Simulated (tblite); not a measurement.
# CH6AsGe− (SMILES C[AsH][GeH2-]): GFN2-xTB

What is the vertical ionisation energy of CH6AsGe− at GFN2-xTB? Input form: a Python script.

The results are computed with tblite 0.8.0.

9 further runs of the same task are left out: 1 for a known fault of the program, 5 that didn't finish, 3 set aside as unsound or not needed.

**1. The structure to begin with**

CH6AsGe−: 9 atoms, total charge -1, spin state singlet. As SMILES, `C[AsH][GeH2-]`. The shape comes from GFN2-xTB, which is rough for such elements, and wasn't checked as a minimum. This is one conformer, not always the lowest.

Bond lengths: C1–As2 1.981 Å, As2–Ge3 2.448 Å, C1–H4 1.095 Å, C1–H5 1.092 Å, C1–H6 1.094 Å, As2–H7 1.549 Å, Ge3–H8 1.680 Å, Ge3–H9 1.678 Å. Some angles: C1–As2–Ge3 95.6°, C1–As2–H7 93.0°, Ge3–As2–H7 95.5°, As2–C1–H4 112.3°, As2–C1–H5 113.1°, As2–C1–H6 108.6°, As2–Ge3–H8 87.7°, As2–Ge3–H9 90.9°, H4–C1–H5 107.9°, H4–C1–H6 107.5°.

**2. Energy and one-electron properties at GFN2-xTB**

run.py

```python
import json
import numpy as np
from tblite.interface import Calculator
from tblite.interface import symbols_to_numbers

geometry = """
C     -0.864850     0.983340    -0.565980
As     0.543360    -0.371260    -0.889100
Ge     0.902510    -0.907710     1.471890
H     -0.959550     1.690560    -1.396730
H     -0.703320     1.559610     0.347560
H     -1.824700     0.469630    -0.461140
H      1.664070     0.694970    -0.970150
H     -0.505610    -1.822630     1.407930
H      1.748100    -2.296500     1.055730
"""
lines = [l.split() for l in geometry.strip().splitlines()]
symbols = [l[0] for l in lines]
numbers = np.array(symbols_to_numbers(symbols))
positions = np.array([l[1:4] for l in lines], float) / 0.529177210903

calc = Calculator("GFN2-xTB", numbers, positions, charge=-1, uhf=0)
calc.set("verbosity", 0)
calc.add("bond-orders")
calc.add("molecular-multipoles")
wfn = calc.singlepoint()

thr = 0.3
print(f"E(total): {wfn.get('energy') * 27.211386:.8f} eV")
eps = np.atleast_2d(wfn.get("orbital-energies")) * 27.211386
occ = np.atleast_2d(wfn.get("orbital-occupations"))
filled = occ.sum(axis=0) if eps.shape[0] == 1 else occ[0]
homo = np.nonzero(filled > 0.5)[0].max()
print(f"HOMO {eps[0, homo]:.4f} eV")
if homo + 1 < eps.shape[1]:
    print(f"LUMO {eps[0, homo + 1]:.4f} eV, gap {eps[0, homo + 1] - eps[0, homo]:.4f} eV")
mu = wfn.get("dipole") * 2.541746
print(f"|mu|: {np.linalg.norm(mu):.4f} D, components " + " ".join(f"{c:.4f}" for c in mu))
q = wfn.get("charges")
print("atom     charge    atomic energy/Eh")
for i, (s, e) in enumerate(zip(symbols, wfn.get("energies"))):
    print(f"{s:<2}{i + 1:<3} {q[i]:9.4f} {e:14.6f}")
bo = wfn.get("bond-orders")
bo = bo[..., 0] if bo.ndim == 3 else bo
print("Bond orders above {}:".format(thr))
for i in range(len(symbols)):
    for k in range(i):
        if bo[i, k] > thr:
            print(f"  {symbols[k]}{k + 1}-{symbols[i]}{i + 1}  {bo[i, k]:.3f}")
print("traceless quadrupole (xx xy yy xz yz zz, e bohr^2):", np.round(wfn.get("quadrupole"), 4))
out = {k: np.asarray(wfn.get(k)).tolist() for k in ("energy", "gradient", "charges", "dipole", "orbital-energies", "orbital-occupations", "bond-orders", "energies", "quadrupole")}
out.update(symbols=symbols, positions=(positions * 0.529177210903).tolist())
json.dump(out, open("results.json", "w"))
```

Started as:

```console
$ python run.py
```

The program printed:

```text
E(total): -263.57027157 eV
HOMO -3.4313 eV
LUMO 0.7937 eV, gap 4.2249 eV
|mu|: 7.4866 D, components -3.7667 6.0451 -2.3059
atom     charge    atomic energy/Eh
C 1     -0.0928      -2.121304
As2     -0.1244      -2.467846
Ge3      0.0539      -1.987953
H 4     -0.0392      -0.517957
H 5     -0.0240      -0.514354
H 6     -0.0303      -0.516365
H 7     -0.1688      -0.508339
H 8     -0.2876      -0.526062
H 9     -0.2868      -0.525849
Bond orders above 0.3:
  C1-As2  1.009
  As2-Ge3  1.072
  C1-H4  0.980
  C1-H5  0.978
  C1-H6  0.978
  As2-H7  0.955
  Ge3-H8  0.834
  Ge3-H9  0.844
traceless quadrupole (xx xy yy xz yz zz, e bohr^2): [ 4.7985 11.8974 -2.5769 -3.0925 16.7058 -2.2216]
```

Wall time 0.12 s (1 thread of Arm Neoverse V2, shared host).

Atomic charges (e):

```tsv
atom	Mulliken
C1	-0.093
As2	-0.124
Ge3	+0.054
H4	-0.039
H5	-0.024
H6	-0.030
H7	-0.169
H8	-0.288
H9	-0.287
```

**3. Doublet neutral CH6AsGe: the response to a field at GFN2-xTB**

script.py

```python
"""GFN2-xTB finite-field polarizability"""
import json
import numpy as np
from tblite.interface import Calculator
from tblite.library import ffi
from tblite.interface import symbols_to_numbers

geometry = """
C     -0.864850     0.983340    -0.565980
As     0.543360    -0.371260    -0.889100
Ge     0.902510    -0.907710     1.471890
H     -0.959550     1.690560    -1.396730
H     -0.703320     1.559610     0.347560
H     -1.824700     0.469630    -0.461140
H      1.664070     0.694970    -0.970150
H     -0.505610    -1.822630     1.407930
H      1.748100    -2.296500     1.055730
"""
lines = [l.split() for l in geometry.strip().splitlines()]
symbols = [l[0] for l in lines]
numbers = np.array(symbols_to_numbers(symbols))
positions = np.array([l[1:4] for l in lines], float) / 0.5291772

def dipole(field):
    calc = Calculator("GFN2-xTB", numbers, positions, charge=0, uhf=1)
    calc.set("verbosity", 0)
    calc.set("accuracy", 0.01)
    calc.add("electric-field", ffi.new("double[3]", list(field)))
    return calc.singlepoint()

F = 0.002  # field step, atomic units
result = dipole([0.0, 0.0, 0.0])
alpha = np.array([(dipole(F * v).get('dipole') - dipole(-F * v).get('dipole')) / (2 * F) for v in np.eye(3)])
print(f"E = {result.get('energy'):.8f} Eh")
print("polarizability tensor (bohr^3)")
for row in alpha:
    print("".join(f"{v:12.4f}" for v in row))
w = np.linalg.eigvalsh((alpha + alpha.T) / 2)
print("principal values", np.round(w, 3), " isotropic %.3f" % w.mean())
out = {k: np.asarray(result.get(k)).tolist() for k in ("energy", "gradient", "charges", "dipole", "orbital-energies", "orbital-occupations")}
out.update(symbols=symbols, positions=(positions * 0.529177210903).tolist(), alpha=alpha.tolist())
json.dump(out, open("results.json", "w"))
```

Started as:

```console
$ python script.py
```

The program printed:

```text
E = -9.44684348 Eh
polarizability tensor (bohr^3)
     82.7362     -6.0960      8.2633
     -6.0974     80.1778    -20.3457
      8.2507    -20.3199    127.9383
principal values [ 71.818  81.826 137.209]  isotropic 96.951
```

Wall time 0.14 s (1 thread of Arm Neoverse V2, shared host).

**4. What came out**

Level: GFN2-xTB.

```
                                                      quantity        value
                                singlet CH6AsGe−: total energy  -9.68603 Eh
                                 singlet CH6AsGe−: HOMO energy     -3.43 eV
                                 singlet CH6AsGe−: LUMO energy      0.79 eV
                               singlet CH6AsGe−: HOMO–LUMO gap      4.22 eV
                    singlet CH6AsGe−: largest force on an atom   0.005 eV/Å
                         doublet neutral CH6AsGe: total energy  -9.44684 Eh
                        doublet neutral CH6AsGe: dipole moment       3.54 D
doublet neutral CH6AsGe: HOMO energy (as the program lists it)     -9.57 eV
doublet neutral CH6AsGe: LUMO energy (as the program lists it)     -4.95 eV
             doublet neutral CH6AsGe: largest force on an atom   1.450 eV/Å
           doublet neutral CH6AsGe: mean static polarisability   97.0 bohr³
           vertical detachment energy (to the doublet neutral)     6.509 eV
```

Removing an electron at fixed nuclei costs 6.51 eV (150 kcal/mol). xTB total energies overstate such differences by several eV unless an empirical shift is taken off; none is applied here. Mulliken charges (singlet CH6AsGe−) run from -0.29 on H8 to +0.05 on Ge3.
